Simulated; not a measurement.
# RbCl: the cost of one run

Method: DFT PBE, scalar-relativistic, plane waves, PAW.

### 1 The system as given

The structure is hexagonal, space group P6_3/mmc (No. 194). The conventional cell has a = 4.692 Å, b = 4.692 Å, c = 6.139 Å, α = 90.00°, β = 90.00°, γ = 120.00°. Around Rb (site symmetry -6m2) lie 6 Cl at 3.11 Å. Around Cl (site symmetry -3m) lie 2 Cl at 3.07 Å and 6 Rb at 3.11 Å.

Structure file:

```cif
data_structure
_symmetry_space_group_name_H-M 'P6_3/mmc'
_symmetry_Int_Tables_number 194
_cell_length_a 4.6924
_cell_length_b 4.6924
_cell_length_c 6.1388
_cell_angle_alpha 90.000
_cell_angle_beta 90.000
_cell_angle_gamma 120.000
_cell_volume 117.06
loop_
_atom_site_label
_atom_site_type_symbol
_atom_site_symmetry_multiplicity
_atom_site_Wyckoff_symbol
_atom_site_fract_x
_atom_site_fract_y
_atom_site_fract_z
_atom_site_occupancy
Rb1 Rb 2 c 0.33333 0.66667 0.25000 1
Cl1 Cl 2 a 0.00000 0.00000 0.00000 1
```

Recipe of the guess: species swapped into a database cell of AuSe (P6_3/mmc, No. 194), with Rb on the Se sites and Cl on the Au sites. Its size is a rough estimate.

### 2 Probe: one point on a coarse mesh

input.yaml reads:

```yaml
crystal:
  lattice:
    - [4.69238186, 0.0, 0.0]
    - [-2.34619093, 4.06372189, 0.0]
    - [0.0, 0.0, 6.13882278]
  atoms:
    - { symbol: Rb, position: [0.33333333, 0.66666667, 0.25] }
    - { symbol: Rb, position: [0.66666667, 0.33333333, 0.75] }
    - { symbol: Cl, position: [0.0, 0.0, 0.0] }
    - { symbol: Cl, position: [0.0, 0.0, 0.5] }
basis:
  ecutwfc: 420
kpoints:
  mp_grid: { grid: [6, 6, 4] }
hamiltonian:
  xc: pbe
scf:
  occupations: { method: gaussian, width: 0.1 }
  lower_state_search: "off"
output:
  forces: true
  stress: true
  eigenvalues: true
```

On the command line:

```bash
dft run input.yaml --threads 1 --pin off --max-ram 2048MiB --backend cpu --events-out ev --progress --plain --runs-dir out
```

**Question.** How long does this run take on 1 thread of Intel Xeon Platinum 8223CL at 3.00GHz (Skylake/Cascade Lake), shared host, and how much memory does it need?

About 2.7 s, with a peak of 0.38 GiB.
